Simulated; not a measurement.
# interstitial Na in Be: molecular dynamics

The plan is to see whether the interstitial stays in its void or moves on. The start is relaxed first. Runs: 300 steps of 1 fs under a Langevin thermostat at 900 K; 300 steps of 1 fs under a Nosé-Hoover thermostat at 1260 K. The host cell (hcp) has 16 atoms; the extra atom is the last.

Program: an electronic-structure code. Level of theory: DFT PBE+D3(BJ), plane waves, PAW, scalar-relativistic, no spin polarisation. These are calculated values, not measurements.

**1. The starting structure**

The cell holds 17 atoms (Be16Na): a = 4.580 Å, b = 3.966 Å, c = 7.177 Å, α = 90.00°, β = 90.00°, γ = 90.00°.

The coordinates stand in the first input below.

**2. Preparing the start**

input.yaml

```yaml
crystal:
  lattice:
    - [-2.29, -3.966396, 0.0]
    - [3.435, -1.983198, 0.0]
    - [0.0, 0.0, 7.17686]
  atoms:
    - { symbol: Be, position: [0.75, 0.5, 0.0] }
    - { symbol: Be, position: [0.5, 0.3333333, 0.25] }
    - { symbol: Be, position: [0.75, 0.5, 0.5] }
    - { symbol: Be, position: [0.5, 0.3333333, 0.75] }
    - { symbol: Be, position: [0.5, 0.0, 0.0] }
    - { symbol: Be, position: [0.25, 0.8333333, 0.25] }
    - { symbol: Be, position: [0.5, 0.0, 0.5] }
    - { symbol: Be, position: [0.25, 0.8333333, 0.75] }
    - { symbol: Be, position: [0.25, 0.5, 0.0] }
    - { symbol: Be, position: [0.0, 0.3333333, 0.25] }
    - { symbol: Be, position: [0.25, 0.5, 0.5] }
    - { symbol: Be, position: [0.0, 0.3333333, 0.75] }
    - { symbol: Be, position: [0.0, 0.0, 0.0] }
    - { symbol: Be, position: [0.75, 0.8333333, 0.25] }
    - { symbol: Be, position: [0.0, 0.0, 0.5] }
    - { symbol: Be, position: [0.75, 0.8333333, 0.75] }
    - { symbol: Na, position: [-0.0160293, 0.665741, 0.1315308] }
basis:
  ecutwfc: 420.0
kpoints:
  mp_grid: { grid: [3, 3, 2] }
hamiltonian:
  xc: pbe
  dispersion: d3bj
scf:
  occupations: { method: fermi_dirac, width: 0.15 }
  lower_state_search: "off"
relax:
  f_tol: 0.08
  max_steps: 25
  adjacent_minimum: "off"
```

The run is started by

```bash
dft run input.yaml --threads 1 --pin off --max-ram 3072MiB --backend cpu --events-out ev --progress --plain --runs-dir out
```

What it wrote, shortened:

```text
Warning: RAYON_NUM_THREADS=1 ignored (pool sized by the plan → 1); use --threads N
band count auto-derived: 39 (N_el = 41.0; filled up to band 21; 38 by the electrons, moments and atoms)
[...]
Pseudopotentials: kind: paw
Pseudopotential: Be, paw, valence charge 2, recommended cutoff 420 eV (normal), Be.paw
Pseudopotential: Na, paw, valence charge 9, recommended cutoff 420 eV (normal), Na.paw
Functional definition: PBE
[...]
Crystal: 17 atoms, lattice volume = 130.376 Å³
Basis set: ecut = 420 eV, 2561 PW (Γ), exchange–correlation on 64×54×96 points (8 copies of the dense FFT grid, shifted against one another)
Bands: 39, of which v1, the nominal top of the filled ones, is band 21 counted from 1 (20 counted from 0)
[...]
k-points: 10 of 18 (time reversal used)
[...]
SCF iter   1: F=—  HF=-2957.241757 eV  |F-HF|=—  |Δ(HF+E_count)|=         —  Δρ=2.22e-2  dr2=2.16e0  ethr=1.77e-3  ⟨swp⟩=8.5  Hψ=2392  notcnv=0  defer=16
[...]
relax step   1: F+E_penalty+E_count = -2956.65433505 eV  Δ(F+E_penalty+E_count) = +0.000e0 eV  max|allowed force component| = 7.848e0 eV/Å  Δτ_max = 0.0000 Å  (6 SCF iters, dr2 threshold 1.00e-4 eV, accepted)
[...]
relax step   7: F+E_penalty+E_count = -2968.11845643 eV  Δ(F+E_penalty+E_count) = -1.865e-1 eV  max|allowed force component| = 6.965e-1 eV/Å  Δτ_max = 0.1799 Å  (5 SCF iters, dr2 threshold 5.39e-5 eV, accepted)
[...]
relax step   8: F+E_penalty+E_count = -2968.29615715 eV  Δ(F+E_penalty+E_count) = -1.777e-1 eV  max|allowed force component| = 3.605e-1 eV/Å  Δτ_max = 0.2000 Å  (5 SCF iters, dr2 threshold 1.00e-4 eV, accepted)
```

**3. More of the same log: start relaxed**

The log, continued:

```text
preconditioner: auto → Kerker (q_TF=auto, 2.250 Å⁻¹)  [metal: Δε(μ)=0.086 eV  Ē_g=9.637 eV  σ=0.150 eV  W_gap=0.14  n_scr=24 (ndim 8)  ℏωp=18.7 eV  f_vac=0.000  D(μ)=2.52/eV (n_scr^D=16)]
relax step   9: F+E_penalty+E_count = -2968.41383418 eV  Δ(F+E_penalty+E_count) = -1.177e-1 eV  max|allowed force component| = 2.760e-1 eV/Å  Δτ_max = 0.2000 Å  (5 SCF iters, dr2 threshold 3.48e-5 eV, accepted)
preconditioner: auto → Kerker (q_TF=auto, 2.250 Å⁻¹)  [metal: Δε(μ)=0.329 eV  Ē_g=9.654 eV  σ=0.150 eV  W_gap=0.43  n_scr=24 (ndim 8)  ℏωp=18.7 eV  f_vac=0.000  D(μ)=2.72/eV (n_scr^D=16)]
relax step  10: F+E_penalty+E_count = -2968.48386141 eV  Δ(F+E_penalty+E_count) = -7.003e-2 eV  max|allowed force component| = 3.422e-1 eV/Å  Δτ_max = 0.1956 Å  (5 SCF iters, dr2 threshold 2.04e-5 eV, accepted)
preconditioner: auto → Kerker (q_TF=auto, 2.250 Å⁻¹)  [metal: Δε(μ)=0.097 eV  Ē_g=9.676 eV  σ=0.150 eV  W_gap=0.16  n_scr=24 (ndim 8)  ℏωp=18.7 eV  f_vac=0.000  D(μ)=2.31/eV (n_scr^D=12)]
relax step  11: F+E_penalty+E_count = -2968.71088954 eV  Δ(F+E_penalty+E_count) = -2.270e-1 eV  max|allowed force component| = 3.586e-1 eV/Å  Δτ_max = 0.2000 Å  (5 SCF iters, dr2 threshold 6.86e-5 eV, accepted)
preconditioner: auto → Kerker (q_TF=auto, 2.250 Å⁻¹)  [metal: Δε(μ)=0.257 eV  Ē_g=9.726 eV  σ=0.150 eV  W_gap=0.35  n_scr=24 (ndim 8)  ℏωp=18.7 eV  f_vac=0.000  D(μ)=2.04/eV (n_scr^D=10)]
relax step  12: F+E_penalty+E_count = -2968.75807570 eV  Δ(F+E_penalty+E_count) = -4.719e-2 eV  max|allowed force component| = 5.764e-1 eV/Å  Δτ_max = 0.1961 Å  (5 SCF iters, dr2 threshold 1.00e-4 eV, accepted)
preconditioner: auto → Kerker (q_TF=auto, 2.250 Å⁻¹)  [metal: Δε(μ)=0.209 eV  Ē_g=9.716 eV  σ=0.150 eV  W_gap=0.31  n_scr=24 (ndim 8)  ℏωp=18.7 eV  f_vac=0.000  D(μ)=2.18/eV (n_scr^D=10)]
relax step  13: F+E_penalty+E_count = -2969.07699013 eV  Δ(F+E_penalty+E_count) = -3.189e-1 eV  max|allowed force component| = 4.374e-1 eV/Å  Δτ_max = 0.2000 Å  (5 SCF iters, dr2 threshold 1.00e-4 eV, accepted)
preconditioner: auto → Kerker (q_TF=auto, 2.250 Å⁻¹)  [metal: Δε(μ)=0.070 eV  Ē_g=9.713 eV  σ=0.150 eV  W_gap=0.12  n_scr=24 (ndim 8)  ℏωp=18.7 eV  f_vac=0.000  D(μ)=2.37/eV (n_scr^D=16)]
relax step  14: F+E_penalty+E_count = -2969.38684516 eV  Δ(F+E_penalty+E_count) = -3.099e-1 eV  max|allowed force component| = 4.012e-1 eV/Å  Δτ_max = 0.2000 Å  (5 SCF iters, dr2 threshold 1.00e-4 eV, accepted)
preconditioner: auto → Kerker (q_TF=auto, 2.250 Å⁻¹)  [metal: Δε(μ)=0.265 eV  Ē_g=9.711 eV  σ=0.150 eV  W_gap=0.36  n_scr=24 (ndim 8)  ℏωp=18.7 eV  f_vac=0.000  D(μ)=2.41/eV (n_scr^D=16)]
relax step  15: F+E_penalty+E_count = -2969.63790223 eV  Δ(F+E_penalty+E_count) = -2.511e-1 eV  max|allowed force component| = 4.022e-1 eV/Å  Δτ_max = 0.1956 Å  (5 SCF iters, dr2 threshold 9.27e-5 eV, accepted)
preconditioner: auto → Kerker (q_TF=auto, 2.250 Å⁻¹)  [metal: Δε(μ)=0.277 eV  Ē_g=9.711 eV  σ=0.150 eV  W_gap=0.42  n_scr=24 (ndim 8)  ℏωp=18.7 eV  f_vac=0.000  D(μ)=2.39/eV (n_scr^D=16)]
relax step  16: F+E_penalty+E_count = -2969.91348788 eV  Δ(F+E_penalty+E_count) = -2.756e-1 eV  max|allowed force component| = 4.838e-1 eV/Å  Δτ_max = 0.1986 Å  (5 SCF iters, dr2 threshold 1.00e-4 eV, accepted)
preconditioner: auto → Kerker (q_TF=auto, 2.250 Å⁻¹)  [metal: Δε(μ)=0.299 eV  Ē_g=9.723 eV  σ=0.150 eV  W_gap=0.45  n_scr=24 (ndim 8)  ℏωp=18.7 eV  f_vac=0.000  D(μ)=2.38/eV (n_scr^D=16)]
relax step  17: F+E_penalty+E_count = -2970.22399776 eV  Δ(F+E_penalty+E_count) = -3.105e-1 eV  max|allowed force component| = 3.963e-1 eV/Å  Δτ_max = 0.2000 Å  (5 SCF iters, dr2 threshold 1.00e-4 eV, accepted)
preconditioner: auto → Kerker (q_TF=auto, 2.250 Å⁻¹)  [metal: Δε(μ)=0.318 eV  Ē_g=9.732 eV  σ=0.150 eV  W_gap=0.47  n_scr=24 (ndim 8)  ℏωp=18.7 eV  f_vac=0.000  D(μ)=2.30/eV (n_scr^D=12)]
relax step  18: F+E_penalty+E_count = -2970.34517584 eV  Δ(F+E_penalty+E_count) = -1.212e-1 eV  max|allowed force component| = 9.743e-2 eV/Å  Δτ_max = 0.2000 Å  (5 SCF iters, dr2 threshold 1.00e-4 eV, accepted)
preconditioner: auto → Kerker (q_TF=auto, 2.250 Å⁻¹)  [metal: Δε(μ)=0.293 eV  Ē_g=9.731 eV  σ=0.150 eV  W_gap=0.44  n_scr=24 (ndim 8)  ℏωp=18.7 eV  f_vac=0.000  D(μ)=2.37/eV (n_scr^D=16)]
relax step  19: F+E_penalty+E_count = -2970.35149218 eV  Δ(F+E_penalty+E_count) = -6.316e-3 eV  max|allowed force component| = 3.891e-2 eV/Å  Δτ_max = 0.0385 Å  (6 SCF iters, accepted)
Free energy (F): -2970.351492 eV
Harris-Foulkes:  -2970.351492 eV  (|F-HF|=1.92e-8)
[...]
Internal energy: -2970.167098 eV  (E = F + TS)
E sigma→0 (E₀):  -2970.259295 eV
Entropy (-TS):   -0.184394 eV (-10.847 meV/atom)
Fermi energy:    8.510066 eV
--- Per-component energies (eV) ---
  E_band       = -55.751469
  E_kinetic    = 481.156984
  E_local      = -1368.934708  (includes V_loc(G=0)·N_el)
  E_nonlocal   = 196.035328
  E_hartree    = 546.253639
  E_xc         = -363.399753
  E_vxc        = -393.239835  (∫ρ·V_xc dr)
  E_paw        = -1218.274154  (= ΣΔE_a)
  E_vpaw       = -63.271183  (= ΣTr[D̂ρ^β])
  E_aug_tail   = -0.000035  (compensation charges beyond the density's cutoff)
  E_ewald      = -1236.461685
  E_disp       = -6.542715  (pairwise vdW)
  E_smearing   = -0.184394  (= −TS)
  E_closure    = -0.000000  (closes the sum)
  Σ components = -2970.351492   (vs F -2970.351492, Δ=0.00e0)
--- Forces (eV/Å), atoms counted from 1 ---
  atom   1  Be     0.00185012     0.01905123    -0.02457759
  atom   2  Be    -0.00877585    -0.01884253     0.01424819
  atom   3  Be    -0.02016865     0.00206398     0.00623934
  atom   4  Be     0.00720156    -0.01995473     0.03073356
  atom   5  Be    -0.00180677    -0.02540090     0.02001449
  atom   6  Be    -0.00633965    -0.03058175    -0.00461309
  atom   7  Be    -0.02456630    -0.00906612     0.00015328
  atom   8  Be    -0.00413961    -0.01322971     0.01032918
  atom   9  Be    -0.00075915     0.00981321     0.02494733
  atom  10  Be     0.01361612    -0.02704968     0.03890756
  atom  11  Be     0.01546801     0.02326389    -0.03518691
  atom  12  Be    -0.00554852     0.01770000    -0.02225306
  atom  13  Be     0.00985025     0.00557932    -0.02086143
  atom  14  Be     0.00952273     0.03744503    -0.00905118
  atom  15  Be     0.03110697     0.00689913    -0.00117174
  atom  16  Be    -0.00819498     0.01072983    -0.01299754
  atom  17  Na    -0.00831688     0.01160495    -0.01487490
  max |Σ_I F_I| component: 2.51e-5 eV/Å
--- Relaxed structure (19 steps of the walk, 19 accepted, 0 SCFs on fresh bases) ---
  F+E_penalty+E_count = -2970.35149218 eV   max|allowed force component| = 3.891e-2 eV/Å
  atoms:
    - { symbol: Be, position: [0.5781044653186669, 0.15198748580012464, -0.03464159473236534] }
    - { symbol: Be, position: [0.4041001401351486, 0.41583586106272785, 0.18423579626058453] }
    - { symbol: Be, position: [0.7751842448357031, 0.5062115077201564, 0.42977276866601183] }
    - { symbol: Be, position: [0.6808850736806124, 0.330703335995429, 0.7111518037176529] }
    - { symbol: Be, position: [0.32612556911952895, -0.08674123587974991, 0.1286167437446419] }
    - { symbol: Be, position: [0.21742677447714195, 0.7321439075971078, 0.3769580073645519] }
    - { symbol: Be, position: [0.5186743603378223, -0.2126222732051784, 0.592221694421017] }
    - { symbol: Be, position: [0.2549682746802106, 1.0642121926641805, 0.7400731473776918] }
    - { symbol: Be, position: [0.3932787293587622, 0.631861652904794, -0.11667292979416108] }
    - { symbol: Be, position: [0.04537667558161547, 0.1980153296422608, 0.27301354980478226] }
    - { symbol: Be, position: [0.3609356176273906, 0.271943043746371, 0.4829738486201118] }
    - { symbol: Be, position: [0.1021623024227496, 0.5447975229839692, 0.6561472282947455] }
    - { symbol: Be, position: [0.07270401311412879, 0.2086051731822528, -0.032326327566792] }
    - { symbol: Be, position: [0.6361583014383099, 1.01921791685011, 0.31901278042437164] }
    - { symbol: Be, position: [-0.06561303969523732, 0.03185791338051365, 0.5317502514567314] }
    - { symbol: Be, position: [0.8242324812252917, 0.8579905131210591, 0.7941588740792049] }
    - { symbol: Na, position: [-0.14073328365784615, 0.6663875524338718, 0.09508515786121956] }
```

Run time: 75 s. Hardware: 1 thread of Arm Neoverse V1, shared host; peak memory 0.32 GiB.

Relaxation path:

| step | energy from step 1 (eV/cell) | largest force component (eV/Å) |
| --- | --- | --- |
| 1 | 0.0000 | 7.8482 |
| 2 | -4.1574 | 5.8446 |
| 3 | -8.9752 | 2.1747 |
| 4 | -10.5442 | 1.0548 |
| 5 | -10.9233 | 0.4937 |
| 6 | -11.2777 | 0.4960 |
| 7 | -11.4641 | 0.6965 |
| 8 | -11.6418 | 0.3605 |
| 9 | -11.7595 | 0.2760 |
| 10 | -11.8295 | 0.3422 |
| 11 | -12.0566 | 0.3586 |
| 12 | -12.1037 | 0.5764 |
| 13 | -12.4227 | 0.4374 |
| 14 | -12.7325 | 0.4012 |
| 15 | -12.9836 | 0.4022 |
| 16 | -13.2592 | 0.4838 |
| 17 | -13.5697 | 0.3963 |
| 18 | -13.6908 | 0.0974 |
| 19 | -13.6972 | 0.0389 |

Step 1 is the start.

Largest move: Be1, 1.61 Å.

**4. Run 1**

300 steps of 1 fs under a Langevin thermostat at 900 K, from the relaxed start.

input.yaml

```yaml
crystal:
  lattice:
    - [-2.29, -3.966396, 0.0]
    - [3.435, -1.983198, 0.0]
    - [0.0, 0.0, 7.17686]
  atoms:
    - { symbol: Be, position: [0.57810447, 0.15198749, -0.03464159] }
    - { symbol: Be, position: [0.40410014, 0.41583586, 0.1842358] }
    - { symbol: Be, position: [0.77518424, 0.50621151, 0.42977277] }
    - { symbol: Be, position: [0.68088507, 0.33070334, 0.7111518] }
    - { symbol: Be, position: [0.32612557, -0.08674124, 0.12861674] }
    - { symbol: Be, position: [0.21742677, 0.73214391, 0.37695801] }
    - { symbol: Be, position: [0.51867436, -0.21262227, 0.59222169] }
    - { symbol: Be, position: [0.25496827, 1.06421219, 0.74007315] }
    - { symbol: Be, position: [0.39327873, 0.63186165, -0.11667293] }
    - { symbol: Be, position: [0.04537668, 0.19801533, 0.27301355] }
    - { symbol: Be, position: [0.36093562, 0.27194304, 0.48297385] }
    - { symbol: Be, position: [0.1021623, 0.54479752, 0.65614723] }
    - { symbol: Be, position: [0.07270401, 0.20860517, -0.03232633] }
    - { symbol: Be, position: [0.6361583, 1.01921792, 0.31901278] }
    - { symbol: Be, position: [-0.06561304, 0.03185791, 0.53175025] }
    - { symbol: Be, position: [0.82423248, 0.85799051, 0.79415887] }
    - { symbol: Na, position: [-0.14073328, 0.66638755, 0.09508516] }
basis:
  ecutwfc: 420.0
kpoints:
  mp_grid: { grid: [3, 3, 2] }
hamiltonian:
  xc: pbe
  dispersion: d3bj
scf:
  occupations: { method: fermi_dirac, width: 0.15 }
  lower_state_search: "off"
md:
  timestep: 1
  n_steps: 300
  ensemble: nvt_langevin
  temperature: 900.0
  initial_velocities: maxwell_boltzmann
  seed: 466732
  friction: 0.02
```

The run is started by

```bash
dft run input.yaml --threads 1 --pin off --max-ram 3072MiB --backend cpu --events-out ev --progress --plain --runs-dir out
```

What it wrote, shortened:

```text
Warning: md: disabling space-group detection — thermal motion breaks the input geometry's symmetry, so no spatial operation reduces the k-mesh or symmetrises the density; time reversal is kept, so that k and −k are solved as one point where they differ and the mesh holds both, and exact [...]
Warning: RAYON_NUM_THREADS=1 ignored (pool sized by the plan → 1); use --threads N
band count auto-derived: 39 (N_el = 41.0; filled up to band 21; 38 by the electrons, moments and atoms)
[...]
Pseudopotentials: kind: paw
Pseudopotential: Be, paw, valence charge 2, recommended cutoff 420 eV (normal), Be.paw
[...]
md step    10: t =    10.00 fs  T =   509.2 K  F+E_penalty+E_count = -2969.17180572 eV  E_kin = 1.118827 eV  (5 SCF iters)
[...]
md step    20: t =    20.00 fs  T =   510.2 K  F+E_penalty+E_count = -2968.69453015 eV  E_kin = 1.121138 eV  (6 SCF iters)
[...]
md step    30: t =    30.00 fs  T =   733.7 K  F+E_penalty+E_count = -2968.67703959 eV  E_kin = 1.612336 eV  (6 SCF iters)
[...]
md step    40: t =    40.00 fs  T =   621.8 K  F+E_penalty+E_count = -2968.41301773 eV  E_kin = 1.366275 eV  (6 SCF iters)
md step    41: t =    41.00 fs  T =   691.6 K  F+E_penalty+E_count = -2968.48102659 eV  E_kin = 1.519819 eV  (5 SCF iters)
```

**5. The output, continued: dynamics from the start**

The log, continued, shortened:

```text
md step    42: t =    42.00 fs  T =   694.0 K  F+E_penalty+E_count = -2968.56623739 eV  E_kin = 1.524982 eV  (5 SCF iters)
[...]
md step    64: t =    64.00 fs  T =   663.4 K  F+E_penalty+E_count = -2968.58371210 eV  E_kin = 1.457809 eV  (5 SCF iters)
[...]
md step    86: t =    86.00 fs  T =   928.7 K  F+E_penalty+E_count = -2968.98868537 eV  E_kin = 2.040690 eV  (5 SCF iters)
[...]
  atom   3  Be     0.98012709     0.41673026    -0.70594682
  atom   4  Be     0.03643052     0.57363438     0.02535995
  atom   5  Be     0.58180142     0.02124430     0.98340890
  atom   6  Be    -0.90871848    -0.16673674     0.76953348
  atom   7  Be     1.04264079    -0.56347818     0.64244526
  atom   8  Be     0.26384766     0.00065240    -1.14260305
[...]
--- MD trajectory: 300 steps, t = 0.0 → 300.0 fs ---
  final state: T = 940.7 K   F+E_penalty+E_count = -2968.17976940 eV   E_kin = 2.067161 eV
```

It took 17 min on 1 thread of Arm Neoverse V1, shared host; peak memory 0.34 GiB.

**6. The trajectory**

The trajectory, every 12 steps (energies from step 0); msd is the mean square displacement from the start, the centre of mass held:

| time (fs) | T (K) | potential energy change (meV/atom) | msd Na (Å²) | msd Be (Å²) |
| --- | --- | --- | --- | --- |
| 0.0 | 847 | 0.0 | 0.000 | 0.000 |
| 12.0 | 489 | 77.9 | 0.003 | 0.020 |
| 24.0 | 717 | 98.1 | 0.005 | 0.032 |
| 36.0 | 673 | 116.0 | 0.010 | 0.038 |
| 48.0 | 1002 | 71.9 | 0.020 | 0.025 |
| 60.0 | 714 | 99.9 | 0.021 | 0.028 |
| 72.0 | 733 | 109.7 | 0.026 | 0.030 |
| 84.0 | 851 | 82.8 | 0.027 | 0.023 |
| 96.0 | 784 | 103.3 | 0.013 | 0.027 |
| 108.0 | 842 | 93.7 | 0.022 | 0.029 |
| 120.0 | 924 | 89.4 | 0.025 | 0.029 |
| 132.0 | 938 | 122.2 | 0.011 | 0.042 |
| 144.0 | 983 | 102.7 | 0.007 | 0.040 |
| 156.0 | 815 | 104.4 | 0.022 | 0.041 |
| 168.0 | 988 | 124.0 | 0.050 | 0.061 |
| 180.0 | 731 | 169.2 | 0.062 | 0.093 |
| 192.0 | 1162 | 98.7 | 0.094 | 0.097 |
| 204.0 | 1312 | 124.0 | 0.152 | 0.127 |
| 216.0 | 877 | 165.5 | 0.181 | 0.186 |
| 228.0 | 1151 | 138.7 | 0.272 | 0.226 |
| 240.0 | 999 | 171.9 | 0.462 | 0.258 |
| 252.0 | 1021 | 139.3 | 0.594 | 0.263 |
| 264.0 | 1021 | 132.9 | 0.698 | 0.252 |
| 276.0 | 895 | 147.6 | 0.675 | 0.256 |
| 288.0 | 1159 | 124.4 | 0.553 | 0.262 |
| 300.0 | 941 | 127.7 | 0.438 | 0.267 |

time (fs), T (K) and a bar:
```
      0.0        847 ###########
     13.0        528 
     26.0        748 ########
     39.0        570 #
     52.0        970 ################
     65.0        666 #####
     78.0        695 ######
     91.0        824 ###########
    104.0        751 ########
    117.0        922 ##############
    130.0       1099 ####################
    143.0       1011 #################
    157.0        846 ###########
    170.0        929 ##############
    183.0        749 ########
    196.0       1371 ##############################
    209.0       1166 #######################
    222.0        930 ##############
    235.0       1184 #######################
    248.0       1170 #######################
    261.0       1113 #####################
    274.0        969 ################
    287.0       1097 ####################
    300.0        941 ###############
```

Maxima of the velocity power spectrum (cm⁻¹, relative height; resolution about 220 cm⁻¹): 470 (100), 670 (78).

[end of part 1 of 2]
